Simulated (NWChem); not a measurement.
```tsv
	SMILES	formula	geometry optimised at
A	C1OCOCO1	C3H6O3	PBE0/def2-SVP
B	ICI	CH2I2	PBE0/def2-SVP
C	FC(F)(F)Br	CBrF3	PBE0/def2-SVP
D	C[SiH2]C	C2H8Si	PBE0/def2-SVP
```

Q: Rank by dipole moment, lowest first, as NWChem gives it at r2SCAN/def2-TZVPD; def2 core potentials past Kr. Flexible species stand in one conformer each, which need not be the lowest.

A: C (0.21 D), D (0.82 D), B (1.17 D), A (1.77 D)
